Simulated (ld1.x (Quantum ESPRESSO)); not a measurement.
**Rh: generating and testing a PAW potential**

Task: generate the file, and judge it by its errors in other configurations, its logarithmic derivatives, its ghosts and its cutoff.

The numbers are computed with ld1.x (Quantum ESPRESSO) 7.5 (PBE, scalar-relativistic, spin-unpolarised reference atom).

**1. Starting point**

The settings as typed:

* element: rhodium (Rh, Z = 45)
* type: PAW
* frozen core: [Kr]
* valence charge: 9
* reference configuration: 4d8 5s1 5p0
* partial waves: 5s (bound): rcut 1.95, rcutus 2.30 bohr; 5s channel at 0.75 Ry: rcut 1.95, rcutus 2.30 bohr; 5p (bound, empty): rcut 3.80, rcutus 4.60 bohr; 5p channel at 0.85 Ry: rcut 3.80, rcutus 4.60 bohr; 4d (bound): rcut 1.65, rcutus 2.20 bohr; 4d channel at 1.6 Ry: rcut 1.65, rcutus 2.20 bohr
* local potential: all-electron potential smoothed inside 3.30 bohr (lloc = -1)
* core correction: Bessel-smoothed model core inside 1.80 bohr
* augmentation charge: BG, radius 1.50 bohr

The outer shells as boxes (Hund's rule for the drawing; the calculation is spin-unpolarised):

```
[Kr] core
4d [↑↓][↑↓][↑↓][↑ ][↑ ]
5s [↑ ]
5p [  ][  ][  ]
```

An earlier all-electron run gives the scale for the radii.

All-electron outer shells of the reference configuration (PBE, scalar-relativistic, ld1.x):

```
shell  level (eV)  outermost node (bohr)  outermost maximum (bohr)
   4s      -82.49                   0.47                      0.88
   4p      -50.42                   0.47                      0.94
   4d       -5.94                   0.46                      1.14
   5s       -4.30                   1.19                      2.63
   5p       -0.85                   1.35                      3.93
```

**2. The generation run**

The input, Rh.in:

```
 &input
   title='Rh', zed=45., rel=1, dft='PBE', iswitch=3,
   config='[Kr] 4d8 5s1 5p0',
   nld=3, rlderiv=5.00, eminld=-2.0, emaxld=5.0, deld=0.02
 /
 &inputp
   pseudotype=3, lpaw=.true., tm=.true., lloc=-1, rcloc=3.30,
   nlcc=.true., new_core_ps=.true., rcore=1.80,
   which_augfun='BG', rmatch_augfun=1.50,
   file_pseudopw='Rh.UPF', file_wfcaegen='ae.wfc', file_wfcncgen='nc.wfc', file_beta='beta', file_chi='chi', file_wfcusgen='us.wfc'
 /
6
5S  1  0   1.00   0.00  1.95  2.30  0.0
5S  1  0   0.00   0.75  1.95  2.30  0.0
5P  2  1   0.00   0.00  3.80  4.60  0.0
5P  2  1   0.00   0.85  3.80  4.60  0.0
4D  3  2   8.00   0.00  1.65  2.20  0.0
4D  3  2   0.00   1.60  1.65  2.20  0.0
 &test
   configts(1)='4d8 5s1 5p0'
 /
```

On the command line:

```
$ ld1.x < Rh.in > Rh.out
```

The output, Rh.out (without the banner and most projector matrices):

```text
     Program LD1 v.7.5
     --------------------------- All-electron run ----------------------------

     Rh
     scalar relativistic calculation

     atomic number is 45.00
     dft =PBE   lsd =0 sic =0 latt =0  beta=0.20 tr2=1.0E-14
     Exchange-correlation= PBE
                           (   1   4   3   4   0   0   0)
     mesh =1233 r(mesh) =  98.82371 a.u. xmin = -7.00 dx = 0.01250
     1 Ry =  13.60569312 eV, c = 137.03599908

     n l     nl                  e(Ry)          e(Ha)          e(eV)
     1 0     1S 1( 2.00)     -1693.3289      -846.6645    -23038.9134
     2 0     2S 1( 2.00)      -245.4905      -122.7453     -3340.0684
     2 1     2P 1( 6.00)      -220.0045      -110.0023     -2993.3141
     3 0     3S 1( 2.00)       -43.8678       -21.9339      -596.8524
     3 1     3P 1( 6.00)       -35.4892       -17.7446      -482.8551
     4 0     4S 1( 2.00)        -6.0632        -3.0316       -82.4943
     4 1     4P 1( 6.00)        -3.7058        -1.8529       -50.4205
     3 2     3D 1(10.00)       -22.0941       -11.0470      -300.6054
     4 2     4D 1( 8.00)        -0.4366        -0.2183        -5.9401
     5 0     5S 1( 1.00)        -0.3160        -0.1580        -4.3000
     5 1     5P 1( 0.00)        -0.0625        -0.0313        -0.8508

     final scf error:  2.7E-15 reached in  34 iterations

     Etot =   -9568.237170 Ry,   -4784.118585 Ha, -130182.498656 eV

     Ekin =    9909.476171 Ry,    4954.738085 Ha,  134825.291786 eV
     Encl =  -23095.705631 Ry,  -11547.852816 Ha, -314233.083280 eV
     Eh   =    3894.991096 Ry,    1947.495548 Ha,   52994.053563 eV
     Exc  =    -276.998804 Ry,    -138.499402 Ha,   -3768.760725 eV

     normalization and overlap integrals

     s(1S/1S) =  1.000000  <r> =   0.0326  <r2> =    0.0014  r(max) =   0.0211
     s(2S/2S) =  1.000000  <r> =   0.1419  <r2> =    0.0237  r(max) =   0.1201
     s(2P/2P) =  1.000000  <r> =   0.1237  <r2> =    0.0187  r(max) =   0.0959
     s(3S/3S) =  1.000000  <r> =   0.3906  <r2> =    0.1746  r(max) =   0.3520
     s(3P/3P) =  1.000000  <r> =   0.3905  <r2> =    0.1772  r(max) =   0.3433
     s(4S/4S) =  1.000000  <r> =   0.9803  <r2> =    1.0896  r(max) =   0.8766
     s(4P/4P) =  1.000000  <r> =   1.0819  <r2> =    1.3435  r(max) =   0.9449
     s(3D/3D) =  1.000000  <r> =   0.3704  <r2> =    0.1640  r(max) =   0.2918
     s(4D/4D) =  1.000000  <r> =   1.5921  <r2> =    3.1759  r(max) =   1.1398
     s(5S/5S) =  1.000000  <r> =   3.3065  <r2> =   12.7169  r(max) =   2.6336
     s(5P/5P) =  1.000000  <r> =   5.3143  <r2> =   34.1679  r(max) =   3.9288

     ------------------------ End of All-electron run ------------------------

     --------------------- Generating PAW atomic setup --------------------

      Generating local potential from pseudized AE potential:
      Matching radius rcloc =   3.3000

      Local pseudo, rcloc= 3.298 Estimated cut-off energy=     2.27 Ry

      Computing core charge for nlcc:

       r > 1.81 : true rho core
      Core charge pseudized with two Bessel functions
      Integrated core pseudo-charge :   7.31
      Wfc-us  5S rcutus= 2.324  Estimated cut-off energy=     7.85 Ry
      Wfc-us  5S rcutus= 2.324  Estimated cut-off energy=     9.31 Ry
      Wfc-us  5P rcutus= 4.565  Estimated cut-off energy=     3.66 Ry
      Wfc-us  5P rcutus= 4.565  Estimated cut-off energy=     7.50 Ry
      Wfc-us  4D rcutus= 2.211  Estimated cut-off energy=    24.00 Ry
      Wfc-us  4D rcutus= 2.211  Estimated cut-off energy=    43.77 Ry

     Required augmentation: BG   radius:    1.500000
     Message from routine us2paw:
     WARNING: using Bloechl style augmentation functions is not a good idea, as analytical overlap are not implemented in pwscf: use BESSEL or GAUSS instead.
     Message from routine us2paw:
     WARNING: using Bloechl style augmentation functions is not a good idea, as analytical overlap are not implemented in pwscf: use BESSEL or GAUSS instead.
     Message from routine us2paw:
     WARNING: using Bloechl style augmentation functions is not a good idea, as analytical overlap are not implemented in pwscf: use BESSEL or GAUSS instead.
     Message from routine us2paw:
     WARNING: using Bloechl style augmentation functions is not a good idea, as analytical overlap are not implemented in pwscf: use BESSEL or GAUSS instead.
     [... 1 repeated line left out ...]
     WARNING: using Bloechl style augmentation functions is not a good idea, as analytical overlap are not implemented in pwscf: use BESSEL or GAUSS instead.
     [... 1 repeated line left out ...]
     WARNING: using Bloechl style augmentation functions is not a good idea, as analytical overlap are not implemented in pwscf: use BESSEL or GAUSS instead.
     [... 1 repeated line left out ...]
     WARNING: using Bloechl style augmentation functions is not a good idea, as analytical overlap are not implemented in pwscf: use BESSEL or GAUSS instead.
     [... 1 repeated line left out ...]
     WARNING: using Bloechl style augmentation functions is not a good idea, as analytical overlap are not implemented in pwscf: use BESSEL or GAUSS instead.
     [... 1 repeated line left out ...]
     WARNING: using Bloechl style augmentation functions is not a good idea, as analytical overlap are not implemented in pwscf: use BESSEL or GAUSS instead.
     [... 1 repeated line left out ...]
     WARNING: using Bloechl style augmentation functions is not a good idea, as analytical overlap are not implemented in pwscf: use BESSEL or GAUSS instead.
     [... 1 repeated line left out ...]
     WARNING: using Bloechl style augmentation functions is not a good idea, as analytical overlap are not implemented in pwscf: use BESSEL or GAUSS instead.
     [... 1 repeated line left out ...]
     WARNING: using Bloechl style augmentation functions is not a good idea, as analytical overlap are not implemented in pwscf: use BESSEL or GAUSS instead.
     [... 1 repeated line left out ...]
     WARNING: using Bloechl style augmentation functions is not a good idea, as analytical overlap are not implemented in pwscf: use BESSEL or GAUSS instead.
     [... 1 repeated line left out ...]
     WARNING: using Bloechl style augmentation functions is not a good idea, as analytical overlap are not implemented in pwscf: use BESSEL or GAUSS instead.
     [... 1 repeated line left out ...]
     WARNING: using Bloechl style augmentation functions is not a good idea, as analytical overlap are not implemented in pwscf: use BESSEL or GAUSS instead.
     [... 1 repeated line left out ...]
     WARNING: using Bloechl style augmentation functions is not a good idea, as analytical overlap are not implemented in pwscf: use BESSEL or GAUSS instead.
     [... 1 repeated line left out ...]
     WARNING: using Bloechl style augmentation functions is not a good idea, as analytical overlap are not implemented in pwscf: use BESSEL or GAUSS instead.
     [... 1 repeated line left out ...]
     WARNING: using Bloechl style augmentation functions is not a good idea, as analytical overlap are not implemented in pwscf: use BESSEL or GAUSS instead.
     [... 1 repeated line left out ...]
     WARNING: using Bloechl style augmentation functions is not a good idea, as analytical overlap are not implemented in pwscf: use BESSEL or GAUSS instead.
     [... 1 repeated line left out ...]
     WARNING: using Bloechl style augmentation functions is not a good idea, as analytical overlap are not implemented in pwscf: use BESSEL or GAUSS instead.
     [... 1 repeated line left out ...]
     WARNING: using Bloechl style augmentation functions is not a good idea, as analytical overlap are not implemented in pwscf: use BESSEL or GAUSS instead.
     [... 1 repeated line left out ...]
     WARNING: using Bloechl style augmentation functions is not a good idea, as analytical overlap are not implemented in pwscf: use BESSEL or GAUSS instead.
     [... 1 repeated line left out ...]
     WARNING: using Bloechl style augmentation functions is not a good idea, as analytical overlap are not implemented in pwscf: use BESSEL or GAUSS instead.
     [... 1 repeated line left out ...]
     WARNING: using Bloechl style augmentation functions is not a good idea, as analytical overlap are not implemented in pwscf: use BESSEL or GAUSS instead.
     [... 1 repeated line left out ...]
     WARNING: using Bloechl style augmentation functions is not a good idea, as analytical overlap are not implemented in pwscf: use BESSEL or GAUSS instead.
     [... 1 repeated line left out ...]
     WARNING: using Bloechl style augmentation functions is not a good idea, as analytical overlap are not implemented in pwscf: use BESSEL or GAUSS instead.
     [... 1 repeated line left out ...]
     WARNING: using Bloechl style augmentation functions is not a good idea, as analytical overlap are not implemented in pwscf: use BESSEL or GAUSS instead.
     Gaussians generated with zeta:    14.062500

     Estimated PAW energy = -308.749229 Ryd

     The PAW screened D coefficients
     0.17791     0.22810     0.00000     0.00000     0.00000     0.00000
     0.22810     0.28677     0.00000     0.00000     0.00000     0.00000
     0.00000     0.00000     0.06809     0.10693     0.00000     0.00000
     0.00000     0.00000     0.10693     0.10457     0.00000     0.00000
     0.00000     0.00000     0.00000     0.00000    -1.73464    -1.92712
     0.00000     0.00000     0.00000     0.00000    -1.92712    -6.14644

     The PAW descreened D coefficients (US)
    -0.02683    -0.07486     0.00000     0.00000     0.00000     0.00000
    -0.07486    -0.14123     0.00000     0.00000     0.00000     0.00000
     0.00000     0.00000    -0.46178    -1.08258     0.00000     0.00000
     0.00000     0.00000    -1.08258    -2.28489     0.00000     0.00000
     0.00000     0.00000     0.00000     0.00000     2.52590    -2.36161
     0.00000     0.00000     0.00000     0.00000    -2.36161   -11.10023

     ------------------- End of pseudopotential generation -------------------

     [... the all-electron block is printed once more ...]


     Computing logarithmic derivative in   5.01336
     Computing logarithmic derivative in   5.01336
     Computing the partial wave expansion
     R is outside the sphere for l=    0 j= 0.00
     R is outside the sphere for l=    0 j= 0.00
     R is outside the sphere for l=    1 j= 0.00
     R is outside the sphere for l=    1 j= 0.00
     R is outside the sphere for l=    2 j= 0.00
     R is outside the sphere for l=    2 j= 0.00

     ---------------------- Testing the pseudopotential ----------------------

     Rh
     scalar relativistic calculation

     atomic number is 45.00   valence charge is  9.00
     dft = SLA  PW   PBX  PBC   lsd =0 sic =0 latt =0  beta=0.20 tr2=1.0E-14
     mesh =1233 r(mesh) =  98.82371 xmin = -7.00 dx = 0.01250

     n l     nl             e AE (Ry)        e PS (Ry)    De AE-PS (Ry)
     3 2     4D   1( 8.00)       -0.43659       -0.43659        0.00000
     1 0     5S   1( 1.00)       -0.31604       -0.31604        0.00000
     2 1     5P   1( 0.00)       -0.06254       -0.06254        0.00000

     eps = 8.1E-18  iter =  4

     Etot =   -9568.237170 Ry,   -4784.118585 Ha, -130182.498656 eV
     Etotps =  -308.749230 Ry,    -154.374615 Ha,   -4200.747271 eV

     Ekin =     100.551382 Ry,      50.275691 Ha,    1368.071245 eV
     Encl =    -174.995443 Ry,     -87.497721 Ha,   -2380.934289 eV
     Ehrt =      42.693635 Ry,      21.346817 Ha,     580.876490 eV
     Ecxc =    -276.998804 Ry,    -138.499402 Ha,   -3768.760716 eV
     (Ecc =      -9.632486 Ry,      -4.816243 Ha,    -131.056643 eV)

     ---------------------- End of pseudopotential test ----------------------
```

Wall time 2.2 s (1 thread of Neoverse-V1, shared host). This counts the later configuration tests of the new file too.

Partial waves on a coarse radial grid (AE all-electron, PS pseudo):

| r (bohr) | 4d AE | 4d PS | 5p AE | 5p PS |
| --- | --- | --- | --- | --- |
| 0.230 | -0.4104 | 0.0101 | 0.0803 | 0.0056 |
| 0.460 | -0.0111 | 0.0730 | 0.0010 | 0.0219 |
| 0.690 | 0.5070 | 0.2084 | -0.1355 | 0.0481 |
| 0.920 | 0.7751 | 0.3898 | -0.1494 | 0.0825 |
| 1.150 | 0.8401 | 0.5596 | -0.0827 | 0.1232 |
| 1.380 | 0.8003 | 0.6631 | 0.0112 | 0.1678 |
| 1.610 | 0.7194 | 0.6783 | 0.1046 | 0.2141 |
| 1.840 | 0.6289 | 0.6242 | 0.1867 | 0.2597 |
| 2.070 | 0.5422 | 0.5423 | 0.2551 | 0.3026 |
| 2.300 | 0.4643 | 0.4643 | 0.3101 | 0.3411 |
| 2.530 | 0.3962 | 0.3962 | 0.3532 | 0.3739 |
| 2.760 | 0.3375 | 0.3375 | 0.3862 | 0.4005 |
| 2.990 | 0.2873 | 0.2873 | 0.4105 | 0.4207 |
| 3.220 | 0.2446 | 0.2446 | 0.4275 | 0.4348 |
| 3.450 | 0.2082 | 0.2082 | 0.4384 | 0.4433 |
| 3.680 | 0.1773 | 0.1773 | 0.4443 | 0.4473 |
| 3.910 | 0.1510 | 0.1510 | 0.4461 | 0.4475 |
| 4.140 | 0.1287 | 0.1287 | 0.4445 | 0.4450 |
| 4.370 | 0.1097 | 0.1097 | 0.4402 | 0.4403 |
| 4.600 | 0.0936 | 0.0936 | 0.4337 | 0.4337 |
| 4.830 | 0.0799 | 0.0799 | 0.4255 | 0.4255 |
| 5.060 | 0.0682 | 0.0682 | 0.4158 | 0.4158 |
| 5.290 | 0.0582 | 0.0582 | 0.4051 | 0.4051 |
| 5.520 | 0.0498 | 0.0498 | 0.3934 | 0.3934 |
| 5.750 | 0.0426 | 0.0426 | 0.3810 | 0.3810 |
| 5.980 | 0.0364 | 0.0364 | 0.3680 | 0.3680 |

[end of part 1 of 2]
